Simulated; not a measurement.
# Al: the cost of one run

Computed with an electronic-structure code (DFT PBEsol, scalar-relativistic, plane waves, PAW, unless a step's input says otherwise).

3 further runs of the same task are left out: 3 set aside as unsound or not needed.

## Step 1: Starting point

Symmetry: Fm-3m, No. 225, cubic system. Conventional cell: a = 4.015 Å, b = 4.015 Å, c = 4.015 Å, α = 90.00°, β = 90.00°, γ = 90.00°. Al (site symmetry m-3m) has 12 Al at 2.84 Å as nearest neighbours.

Coordinates:

```
Al
1.0
     0.00000    2.00770    2.00770
     2.00770    0.00000    2.00770
     2.00770    2.00770    0.00000
Al
1
Direct
  0.00000 0.00000 0.00000
```

It goes back to an entry of the Materials Project.

This cell was relaxed beforehand with the same method: volume 16.19 Å³/atom, gap on the mesh none (metal).

The other end member, In, comes from an earlier run at this level (1 atoms, E(σ→0) -5525.4057 eV, gap none (metal)).

## Step 2: A common cell for all compositions

The supercell (0 -2 2; 0 0 2; -2 0 2, in the relaxed cell's vectors) has 8 atoms and 8 Al sites. Mesh and smearing are the same for all, so that energies can be compared.

## Step 3: End member Al in the supercell

Contents of input.yaml:

```yaml
crystal:
  lattice:
    - [0.0, 4.0153926002, -4.0153926002]
    - [4.0153926002, 4.0153926002, 0.0]
    - [4.0153926002, 0.0, -4.0153926002]
  atoms:
    - { symbol: Al, position: [0.5, 0.0, 0.5] }
    - { symbol: Al, position: [0.5, 0.5, 0.5] }
    - { symbol: Al, position: [0.0, 0.0, 0.5] }
    - { symbol: Al, position: [0.0, 0.5, 0.5] }
    - { symbol: Al, position: [0.5, 0.0, 0.0] }
    - { symbol: Al, position: [0.5, 0.5, 0.0] }
    - { symbol: Al, position: [0.0, 0.0, 0.0] }
    - { symbol: Al, position: [0.0, 0.5, 0.0] }
basis:
  ecutwfc: 420
kpoints:
  mp_grid: { grid: [8, 8, 8] }
hamiltonian:
  xc: pbesol
scf:
  occupations: { method: gaussian, width: 0.1 }
output:
  forces: true
  stress: true
  eigenvalues: true
relax:
  adjacent_minimum: "off"
  f_tol: 0.015
  max_steps: 60
  cell: { stress_tol: 0.15 }
```

Launch:

```sh
> dft run input.yaml --threads 1 --pin off --max-ram 2560MiB --backend cpu --events-out ev --progress --plain --runs-dir out
```

What time and memory should one allow on 1 thread of Intel Xeon Platinum 8259CL at 2.50GHz (Skylake/Cascade Lake), shared host?

About 17 s, with a peak of 0.44 GiB.
